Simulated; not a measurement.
# NaAu2: a trial structure relaxed, part 2 of 3

Aim: relax a trial structure of NaAu2 and see where it ends.

DFT PBE, scalar-relativistic, plane waves, PAW.

## Step 3: A loose first relaxation

The input, input.yaml:

```yaml
crystal:
  lattice:
    - [4.68304545, 0.0, 0.0]
    - [-2.34152273, 4.05563587, 0.0]
    - [0.0, 0.0, 18.0]
  atoms:
    - { symbol: Na, position: [0.0, 0.0, 0.5] }
    - { symbol: Au, position: [0.66666667, 0.33333333, 0.6066318] }
    - { symbol: Au, position: [0.33333333, 0.66666667, 0.3933682] }
  periodic: [true, true, false]
basis:
  ecutwfc: 420
kpoints:
  mp_grid: { grid: [6, 6, 1] }
hamiltonian:
  xc: pbe
scf:
  occupations: { method: gaussian, width: 0.1 }
  lower_state_search: "off"
output:
  forces: true
  stress: true
  eigenvalues: true
relax:
  adjacent_minimum: "off"
  f_tol: 0.04
  max_steps: 70
  cell: { stress_2d_tol: 0.16 }
```

Launch:

```
$ dft run input.yaml --threads 1 --pin off --max-ram 2048MiB --backend cpu --events-out ev --progress --plain --runs-dir out
```

The log of the run:

```text
Warning: crystal.periodic: the lattice vector that does not repeat stood 0.000° off the slab's normal, 18.000 Å along it as the deck builds it. The run solves the slab on a vector along the normal, 31.477 Å long, with every atom where it was (on the deck's vector they left 14.16 Å outside them, and the widest stretch free of ions among them is 1.92 Å). A fractional position that the run reports is one of the run's cell, which starts as this one, and not of the deck's: it goes into a deck with that cell's vectors. The slab on that cell runs as it stands in a deck that lists each atom with its symbol and moment, types crystal.periodic and leaves out crystal.checkpoint, crystal.saddle_side, crystal.structure_sha256, crystal.space_group, crystal.setting, crystal.reduce_to_primitive, crystal.supercell, crystal.defects and each atom's wyckoff. Where those keys changed the vectors of the plane, lay the indices of each lattice_plane and lattice_line anew on these rows. Along the normal they count this vector already. An outside_sphere can name other atoms there (type this run's as sites). In the order of the run's atom list the slab is: crystal.lattice: [[4.68304545, 0.0, 0.0], [-2.34152273, 4.05563587, 0.0], [0.0, -0.0, 31.477489600000002]]; position: [0.0, 0.0, 0.2859186076897314]; position: [0.6666666699999999, 0.33333333, 0.34689463927263114]; position: [0.33333333, 0.6666666699999999, 0.22494257610683155];
Warning: the atoms were moved onto the symmetric positions of the space group found under crystal.symmetry.tolerance 1.0e-5 (fractional; no operation is sought that the atoms, as they stand in a round, miss by more than twice it, and no atom is moved by as much as it), and the run uses the moved positions. Before a round's move an operation carried an atom to 4.68e-8 Å from where it should land, the largest such distance. Atom 1 (counting from 0) moved farthest, by 2.70e-8 Å; the longest move in fractions of the cell, of whichever atom, is 4.7e-4 of the tolerance, in 1 round. To run the atoms as typed, lower crystal.symmetry.tolerance until the operations that they miss are no longer found, or set crystal.symmetry.detect: false (a key that needs symmetry detection or time reversal refuses this as the deck is read). The cell that the run holds for the slab and the positions used, fractions of it, in the order of the run's atom list, to be typed as slab_cell_height_set says: crystal.lattice: [[4.683045186279609, 2.8867513262958762e-9, 0.0], [-2.3415225956398045, 4.055636096945195, 0.0], [0.0, 0.0, 31.477489600000002]]; position: [0.0, 0.0, 0.2859186076897314]; position: [0.6666666666666666, 0.33333333333333326, 0.34689463927263114]; position: [0.33333333333333326, 0.6666666666666666, 0.22494257610683155]; The lattice was moved too: crystal.lattice misses the space group found at crystal.symmetry.tolerance 1.0e-5 in a digit that the deck types, which is why this is a warning: making the lattice exact moves one of its numbers by a whole unit of that number's last typed decimal, or more. The operation that it misses by the most changes a squared length by the fraction 1.96e-7. The run uses the lattice that is a stretch of the typed one, with no rotation, onto the one that keeps every operation to a double's rounding (on a very oblique basis the stretch itself rounds by more); the deck's lattice vector that moved farthest moved by 2.64e-7 Å. To run the lattice as typed, set crystal.symmetry.tolerance under 2.46e-9, the least fraction by which an operation that the lattice misses changes a squared length (the same key also sets how far an atom may lie from its image, so lowering it can lose operations that the atoms keep only within it), or set crystal.symmetry.detect: false, as for the atoms. crystal.lattice made exact, in Å and degrees: [[4.683045186279609, 2.8867513262958762e-9, 0.0], [-2.3415225956398045, 4.055636096945195, 0.0], [0.0, 0.0, 31.477489600000002]]. It is of the cell that the run set for the slab: pasted over the deck's crystal.lattice together with the atoms' positions on it (this notice's atoms.positions_frac where the atoms moved, else slab_cell_height_set's deck.positions_frac) it runs the same cell (given as lengths and angles, that cell in the form's own orientation, a rigid turn of the misfit's size from the one run here, for which a checkpoint.post_process_only pass over this run's state can be refused: where this run relaxes nothing, give such a pass this deck's own crystal.lattice, as typed; behind a relaxation, as crystal.lattice, the state's own cell, identity.cell in its checkpoint.json), and a matrix so pasted ends this notice, except on a very skew basis of the lattice, where the rounding of the pasted numbers themselves can read as a misfit: the cell is then moved again, and that move is told again. The lattice as run is in this notice's lattice.as_run_ang field (Run.prep()["deck_notices"] in Python, the deck_notice line of an events file, deck_notices of dft run --dry-run=json, or deck_notices in record.json in the deck's checkpoint.write directory).
Warning: RAYON_NUM_THREADS=1 ignored (pool sized by the plan → 1); use --threads N
crystal.periodic: the lattice vector that does not repeat stood 0.000° off the slab's normal, 18.000 Å along it as the deck builds it. The run solves the slab on a vector along the normal, 31.477 Å long, with every atom where it was (on the deck's vector they left 14.16 Å outside them, and the widest stretch free of ions among them is 1.92 Å). A fractional position that the run reports is one of the run's cell, which starts as this one, and not of the deck's: it goes into a deck with that cell's vectors. The slab on that cell runs as it stands in a deck that lists each atom with its symbol and moment, types crystal.periodic and leaves out crystal.checkpoint, crystal.saddle_side, crystal.structure_sha256, crystal.space_group, crystal.setting, crystal.reduce_to_primitive, crystal.supercell, crystal.defects and each atom's wyckoff. Where those keys changed the vectors of the plane, lay the indices of each lattice_plane and lattice_line anew on these rows. Along the normal they count this vector already. An outside_sphere can name other atoms there (type this run's as sites). In the order of the run's atom list the slab is: crystal.lattice: [[4.68304545, 0.0, 0.0], [-2.34152273, 4.05563587, 0.0], [0.0, -0.0, 31.477489600000002]]; position: [0.0, 0.0, 0.2859186076897314]; position: [0.6666666699999999, 0.33333333, 0.34689463927263114]; position: [0.33333333, 0.6666666699999999, 0.22494257610683155];
Engine: dft, aarch64-unknown-linux-gnu
Pseudopotentials: kind: paw
Pseudopotential: Na, paw, valence charge 9, recommended cutoff 420 eV (normal), Na.paw
Pseudopotential: Au, paw, valence charge 19, recommended cutoff 420 eV (normal), Au.paw
Functional definition: PBE
  parameter kappa = 0.804
  parameter beta = 0.06672455060314922
  exchange = pbe_x(kappa = kappa, mu = beta*pi^2/3)
  correlation = pbe_c(beta = beta)
Crystal: 3 atoms, lattice volume = 597.843 Å³
Basis set: ecut = 420 eV, 11691 PW (Γ), exchange–correlation on 64×64×432 points (8 copies of the dense FFT grid, shifted against one another)
Bands: 29, of which v1, the nominal top of the filled ones, is band 24 counted from 1 (23 counted from 0)
Symmetry: 12 space group operations
Space group: P-3m1 (ITA 164), of the structure as read, at distance tolerance 8.4e-5 Å
k-points: 7 of 36
Non-local potential: Na, projectors of the file, l = 0: 3, l = 1: 2, l = 2: 1
Non-local potential: Au, projectors of the file, l = 0: 3, l = 1: 2, l = 2: 2, l = 3: 1
PAW form: soft (Blöchl's): semilocal exchange-correlation on the pseudo side does not see the compensation charge
PAW one-centre angular grid: Na, 110 points (default); XC on 64 Gauss nodes
PAW one-centre angular grid: Au, 590 points (default); XC on 64 Gauss nodes
Initial density: superposition of atomic densities (neutral atoms: chi_scale 0, normalization atom), corrected by the library's trained network
Initial wavefunctions: pseudopotential atomic-orbital guess
Functional: x = pbe(κ = 0.804, μ = 0.2195149727645171), c = pbe(β = 0.06672455060314922)
SCF iter   1: F=—  HF=-27782.279220 eV  |F-HF|=—  |Δ(HF+E_count)|=         —  Δρ=8.32e-4  dr2=3.79e-3  ethr=1.77e-3  ⟨swp⟩=9.3  Hψ=1090  notcnv=0
preconditioner: auto → LDOS  [insulator: Δε(μ)=0.184 eV  Ē_g=5.516 eV  σ=0.100 eV  W_gap=0.80  n_scr=70 (ndim 8)  ℏωp=7.3 eV  f_vac=0.769  D(μ)=2.77/eV (n_scr^D=8)  ε∞_Penn≈2.7  β→1.0]
SCF iter   2: F=—  HF=-27782.287896 eV  |F-HF|=—  |Δ(HF+E_count)|=   8.68e-3  Δρ=2.90e-4  dr2=1.00e-3  ethr=8.07e-6  ⟨swp⟩=3.0  Hψ=516  notcnv=0  defer=7
SCF iter   3: F=—  HF=-27782.288097 eV  |F-HF|=—  |Δ(HF+E_count)|=   2.01e-4  Δρ=1.67e-4  dr2=3.37e-4  ethr=2.13e-6  ⟨swp⟩=2.1  Hψ=289  notcnv=0  defer=7
SCF iter   4: F=—  HF=-27782.288054 eV  |F-HF|=—  |Δ(HF+E_count)|=   4.28e-5  Δρ=7.13e-5  dr2=4.15e-5  ethr=7.18e-7  ⟨swp⟩=2.6  Hψ=324  notcnv=0  defer=7
SCF iter   5: F=—  HF=-27782.288242 eV  |F-HF|=—  |Δ(HF+E_count)|=   1.88e-4  Δρ=1.21e-5  dr2=1.16e-6  ethr=8.82e-8  ⟨swp⟩=2.9  Hψ=344  notcnv=0  defer=7
iter 6 did not close the SCF: its close was put off until two iterations running show no level that it waits for move by more than its bar (scf_convergence_deferred on its scf_iter line)
SCF iter   6: F=-27782.288244 eV  HF=-27782.288244 eV  |F-HF|=2.43e-7  |Δ(HF+E_count)|=   1.81e-6  Δρ=4.52e-6  dr2=8.99e-8  ethr=2.13e-10  ⟨swp⟩=14.4  Hψ=1255  notcnv=0
iter 7 did not close the SCF: its close was put off until two iterations running show no level that it waits for move by more than its bar (scf_convergence_deferred on its scf_iter line)
SCF iter   7: F=-27782.288244 eV  HF=-27782.288244 eV  |F-HF|=1.29e-8  |Δ(HF+E_count)|=   2.74e-7  Δρ=2.48e-6  dr2=4.63e-8  ethr=1.91e-10  ⟨swp⟩=4.7  Hψ=892  notcnv=0
iter 8 did not close the SCF: its close was put off until two iterations running show no level that it waits for move by more than its bar (scf_convergence_deferred on its scf_iter line)
SCF iter   8: F=-27782.288244 eV  HF=-27782.288244 eV  |F-HF|=6.69e-10  |Δ(HF+E_count)|=   1.20e-8  Δρ=7.96e-7  dr2=5.45e-9  ethr=9.86e-11  ⟨swp⟩=3.1  Hψ=702  notcnv=0
SCF iter   9: F=-27782.288244 eV  HF=-27782.288244 eV  |F-HF|=6.98e-10  |Δ(HF+E_count)|=   3.27e-9  Δρ=1.68e-7  dr2=2.24e-10  ethr=1.16e-11  ⟨swp⟩=3.0  Hψ=613  notcnv=0
SCF 1 converged in 9 iterations: F = -27782.288244 eV  dr2 = 2.24e-10
relax step   1: F+E_penalty+E_count = -27782.28824424 eV  Δ(F+E_penalty+E_count) = +0.000e0 eV  max|allowed force component| = 3.584e-1 eV/Å  Δτ_max = 0.0000 Å  P = -1.952 N/m  Ω = 597.843 Å³  fix = [c, alpha, beta]  reactions: c -0.000 N/m  (9 SCF iters, dr2 threshold 1.00e-7 eV, accepted)
[... from here on, the SCF cycles and remarks between the steps are left out ...]
relax step   2: F+E_penalty+E_count = -27782.41097690 eV  Δ(F+E_penalty+E_count) = -1.227e-1 eV  max|allowed force component| = 3.160e-1 eV/Å  Δτ_max = 0.0760 Å  P = -1.923 N/m  Ω = 579.402 Å³  energy of the carried Pulay correction = +3.908e-4 eV  fix = [c, alpha, beta]  reactions: c -0.000 N/m  (9 SCF iters, dr2 threshold 3.00e-7 eV, accepted)
relax step   3: F+E_penalty+E_count = -27782.64289711 eV  Δ(F+E_penalty+E_count) = -2.319e-1 eV  max|allowed force component| = 2.071e-1 eV/Å  Δτ_max = 0.1947 Å  P = -1.517 N/m  Ω = 542.495 Å³  energy of the carried Pulay correction = +1.211e-3 eV  fix = [c, alpha, beta]  reactions: c -0.000 N/m  (9 SCF iters, dr2 threshold 3.00e-7 eV, accepted)
relax step   4: F+E_penalty+E_count = -27782.77912657 eV  Δ(F+E_penalty+E_count) = -1.362e-1 eV  max|allowed force component| = 1.064e-1 eV/Å  Δτ_max = 0.1967 Å  P = -0.367 N/m  Ω = 505.889 Å³  energy of the carried Pulay correction = +2.079e-3 eV  fix = [c, alpha, beta]  reactions: c -0.000 N/m  (9 SCF iters, dr2 threshold 3.00e-7 eV, accepted)
relax step   5: F+E_penalty+E_count = -27782.78428583 eV  Δ(F+E_penalty+E_count) = -5.159e-3 eV  max|allowed force component| = 1.131e-1 eV/Å  Δτ_max = 0.0200 Å  P = -0.219 N/m  Ω = 504.632 Å³  energy of the carried Pulay correction = +2.110e-3 eV  fix = [c, alpha, beta]  reactions: c -0.000 N/m  (8 SCF iters, dr2 threshold 3.00e-7 eV, accepted)
relax step   6: F+E_penalty+E_count = -27782.84007630 eV  Δ(F+E_penalty+E_count) = -5.579e-2 eV  max|allowed force component| = 1.674e-1 eV/Å  Δτ_max = 0.1954 Å  P = +1.171 N/m  Ω = 499.318 Å³  energy of the carried Pulay correction = +2.241e-3 eV  fix = [c, alpha, beta]  reactions: c +0.000 N/m  (9 SCF iters, dr2 threshold 3.00e-7 eV, accepted)
relax step   7: F+E_penalty+E_count = -27782.91905456 eV  Δ(F+E_penalty+E_count) = -7.898e-2 eV  max|allowed force component| = 2.341e-1 eV/Å  Δτ_max = 0.1954 Å  P = +2.952 N/m  Ω = 499.524 Å³  energy of the carried Pulay correction = +2.236e-3 eV  fix = [c, alpha, beta]  reactions: c +0.000 N/m  (10 SCF iters, dr2 threshold 3.00e-7 eV, accepted)
relax step   8: F+E_penalty+E_count = -27783.05601076 eV  Δ(F+E_penalty+E_count) = -1.370e-1 eV  max|allowed force component| = 1.688e-1 eV/Å  Δτ_max = 0.1952 Å  P = +4.695 N/m  Ω = 506.942 Å³  energy of the carried Pulay correction = +2.053e-3 eV  fix = [c, alpha, beta]  reactions: c +0.000 N/m  (10 SCF iters, dr2 threshold 3.00e-7 eV, accepted)
relax step   9: F+E_penalty+E_count = -27783.05017323 eV  Δ(F+E_penalty+E_count) = +5.838e-3 eV  max|allowed force component| = 4.675e-1 eV/Å  Δτ_max = 0.1987 Å  P = +1.650 N/m  Ω = 529.298 Å³  energy of the carried Pulay correction = +1.517e-3 eV  fix = [c, alpha, beta]  (10 SCF iters, dr2 threshold 3.00e-7 eV, rejected (line search))
relax step  10: F+E_penalty+E_count = -27783.35782631 eV  Δ(F+E_penalty+E_count) = -3.018e-1 eV  max|allowed force component| = 5.115e-1 eV/Å  Δτ_max = 0.0885 Å  P = +4.390 N/m  Ω = 533.286 Å³  energy of the carried Pulay correction = +1.424e-3 eV  fix = [c, alpha, beta]  reactions: c +0.000 N/m  (13 SCF iters, accepted)
relax step  11: F+E_penalty+E_count = -27783.57196413 eV  Δ(F+E_penalty+E_count) = -2.141e-1 eV  max|allowed force component| = 5.109e-1 eV/Å  Δτ_max = 0.0972 Å  P = +4.497 N/m  Ω = 546.077 Å³  energy of the carried Pulay correction = +1.129e-3 eV  fix = [c, alpha, beta]  reactions: c +0.000 N/m  (9 SCF iters, dr2 threshold 3.00e-7 eV, accepted)
relax step  12: F+E_penalty+E_count = -27783.91195902 eV  Δ(F+E_penalty+E_count) = -3.400e-1 eV  max|allowed force component| = 4.857e-1 eV/Å  Δτ_max = 0.1471 Å  P = +4.279 N/m  Ω = 568.458 Å³  energy of the carried Pulay correction = +6.286e-4 eV  fix = [c, alpha, beta]  reactions: c +0.000 N/m  (10 SCF iters, dr2 threshold 3.00e-7 eV, accepted)
relax step  13: F+E_penalty+E_count = -27784.34019175 eV  Δ(F+E_penalty+E_count) = -4.282e-1 eV  max|allowed force component| = 4.147e-1 eV/Å  Δτ_max = 0.1933 Å  P = +3.347 N/m  Ω = 600.647 Å³  energy of the carried Pulay correction = -5.836e-5 eV  fix = [c, alpha, beta]  reactions: c +0.000 N/m  (10 SCF iters, dr2 threshold 3.00e-7 eV, accepted)
relax step  14: F+E_penalty+E_count = -27784.64394680 eV  Δ(F+E_penalty+E_count) = -3.038e-1 eV  max|allowed force component| = 1.925e-1 eV/Å  Δτ_max = 0.2000 Å  P = +1.648 N/m  Ω = 636.392 Å³  energy of the carried Pulay correction = -7.793e-4 eV  fix = [c, alpha, beta]  reactions: c +0.000 N/m  (10 SCF iters, dr2 threshold 3.00e-7 eV, accepted)
relax step  15: F+E_penalty+E_count = -27784.69447909 eV  Δ(F+E_penalty+E_count) = -5.053e-2 eV  max|allowed force component| = 1.459e-2 eV/Å  Δτ_max = 0.1129 Å  P = -0.967 N/m  Ω = 696.946 Å³  energy of the carried Pulay correction = -1.910e-3 eV  fix = [c, alpha, beta]  reactions: c -0.000 N/m  (9 SCF iters, dr2 threshold 3.00e-7 eV, accepted)
relax step  16: F+E_penalty+E_count = -27784.72106690 eV  Δ(F+E_penalty+E_count) = -2.659e-2 eV  max|allowed force component| = 4.354e-3 eV/Å  Δτ_max = 0.0046 Å  P = -0.139 N/m  Ω = 673.897 Å³  energy of the carried Pulay correction = -1.492e-3 eV  fix = [c, alpha, beta]  reactions: c -0.000 N/m  (8 SCF iters, dr2 threshold 3.00e-7 eV, accepted)
relax step  17: F+E_penalty+E_count = -27784.72244365 eV  Δ(F+E_penalty+E_count) = -1.377e-3 eV  max|allowed force component| = 4.346e-3 eV/Å  Δτ_max = 0.0000 Å  P = -0.135 N/m  Ω = 673.897 Å³  fix = [c, alpha, beta]  reactions: c -0.000 N/m  stress off target by 1.35e-1 N/m on what of the cell is left free  SCF on the basis re-selected at this cell (its energy is not comparable with the rows above)  (7 SCF iters)
basis re-selected at this cell: Δ(F+E_penalty+E_count) = -1.377e-3 eV, ΔP = +0.004 N/m vs the last step (what re-selecting the basis moved, of the pressure what is left beyond the Pulay correction that the steps carried, after the strain that the cell walked since its last selection, with what the two solves' SCF thresholds leave and, on support functions, any second-order correction that the steps lacked; it is no measure of the basis error at this ecutwfc). The dense FFT grid was sized anew with the basis: this SCF ran on 36×36×216 points, the steps before it on 32×32×216, so part of this shift can come from that change (see relax.cell in the input reference). This SCF's stress stands 1.35e-1 N/m from its target on what of the cell is left free (relax.cell.stress_2d_tol is 1.60e-1 N/m) and its largest allowed force component is 4.35e-3 eV/Å (relax.f_tol is 4.00e-2 eV/Å): within both
SCF converged after 7 iterations
Free energy (F): -27784.722444 eV
Harris-Foulkes:  -27784.722444 eV  (|F-HF|=4.00e-11)
Internal energy: -27784.716555 eV  (E = F + TS)
E sigma→0 (E₀):  -27784.719499 eV
Entropy (-TS):   -0.005889 eV (-1.963 meV/atom)
Fermi energy:    -4.454542 eV
--- Per-component energies (eV) ---
  E_band       = -1611.420584
  E_kinetic    = 1333.362319
  E_local      = -73961.233108  (includes V_loc(G=0)·N_el)
  E_nonlocal   = 263.288126
  E_hartree    = 36058.837901
  E_xc         = -493.738313
  E_vxc        = -598.312587  (∫ρ·V_xc dr)
  E_paw        = -19677.842132  (= ΣΔE_a)
  E_vpaw       = -766.204169  (= ΣTr[D̂ρ^β])
  E_aug_tail   = 0.002862  (compensation charges beyond the density's cutoff)
  E_ewald      = 28692.605791
  E_smearing   = -0.005889  (= −TS)
  E_closure    = -0.000000  (closes the sum)
  Σ components = -27784.722444   (vs F -27784.722444, Δ=0.00e0)
--- Forces (eV/Å), atoms counted from 1 ---
  atom   1  Na     0.00000000    -0.00000000     0.00000000
  atom   2  Au     0.00000000     0.00000000    -0.00434640
  atom   3  Au    -0.00000000    -0.00000000     0.00434640
  max |Σ_I F_I| component: 9.25e-18 eV/Å
--- 2D stress c σ (N/m, compression-positive) ---
       -0.134958       0.000000       0.000000
        0.000000      -0.134958      -0.000000
        0.000000      -0.000000      -0.000000
  P = ½ c Tr σ = -0.1350 N/m
--- Band table (eV; the first three rows and the last of 7) ---
  k-point 0: bands = ["-108.8522", "-108.8456", "-60.4188", "-60.4188", "-60.3343", "-60.3343", "-60.1775", "-60.1617", "-56.1481", "-28.0946", "-28.0741", "-28.0741", "-9.8975", "-7.9422", "-7.9422", "-7.7751", "-7.7751", "-7.7204", "-7.7204", "-7.2915", "-6.7999", "-6.7999", "-6.7066", "-3.1298", "-0.3098 (-0.3110°)", "-0.2807 (-0.2806°)", "0.0973", "0.1780", "0.1780"]
[... 3 lines left out ...]
  ° read free of the cell's end (the report's vacuum.weakly_bound_levels)
--- Relaxed structure (16 steps of the walk, 15 accepted, 1 SCFs on fresh bases) ---
  F+E_penalty+E_count = -27784.72244365 eV   max|allowed force component| = 4.346e-3 eV/Å   (the final SCF, on the basis selected at the relaxed cell)
  cell:  # Å, volume = 673.8973 Å³
    - [4.972004398619732, 3.064873314269651e-9, 5.1925476616137085e-81]
    - [-2.486002201964124, 4.305882115400222, -1.028425547142687e-80]
    - [3.490215419382936e-80, -5.9669643966949e-80, 31.477489600000002]
  atoms:
    - { symbol: Na, position: [-2.9780129708393366e-34, -2.760224913074912e-34, 0.2859186076897314] }
    - { symbol: Au, position: [0.6666666666666666, 0.3333333333333333, 0.28598814354018076] }
    - { symbol: Au, position: [0.3333333333333333, 0.6666666666666666, 0.2858490718392818] }
```

It took 3.1 min on 1 thread of Arm Neoverse V1, shared host; peak memory 0.7 GiB.

The steps of the relaxation:

```csv
step,energy from step 1 (eV/cell),largest force component (eV/Å),area (Å²)
1,0.0000,0.3584,18.993
2,-0.1227,0.3160,18.407
3,-0.3547,0.2071,17.234
4,-0.4909,0.1064,16.071
5,-0.4960,0.1131,16.032
6,-0.5518,0.1674,15.863
7,-0.6308,0.2341,15.869
8,-0.7678,0.1688,16.105
9,-0.7619,0.4675,16.815
10,-1.0696,0.5115,16.942
11,-1.2837,0.5109,17.348
12,-1.6237,0.4857,18.059
13,-2.0519,0.4147,19.082
14,-2.3557,0.1925,20.217
15,-2.4062,0.0146,22.141
16,-2.4328,0.0044,21.409
17,-2.4342,0.0043,21.409
```

Step 1 is the start. The plane-wave basis is chosen anew at step 17, where the geometry repeats and the energy can jump. Not accepted: step 9. The program itself set the box along c to 31.5 Å, to cut off the images.

```csv
,before,after
a (Å),4.683,4.972
b (Å),4.683,4.972
γ (°),120.0,120.0
area (Å²/atom),6.33,7.14
thickness between outermost nuclei (Å),3.84,0.00
shortest distance (Å),3.316,2.871
layer group,p-3m1 (No. 72),p6/mmm (No. 80)
```

(Part 2 of 3 ends here.)
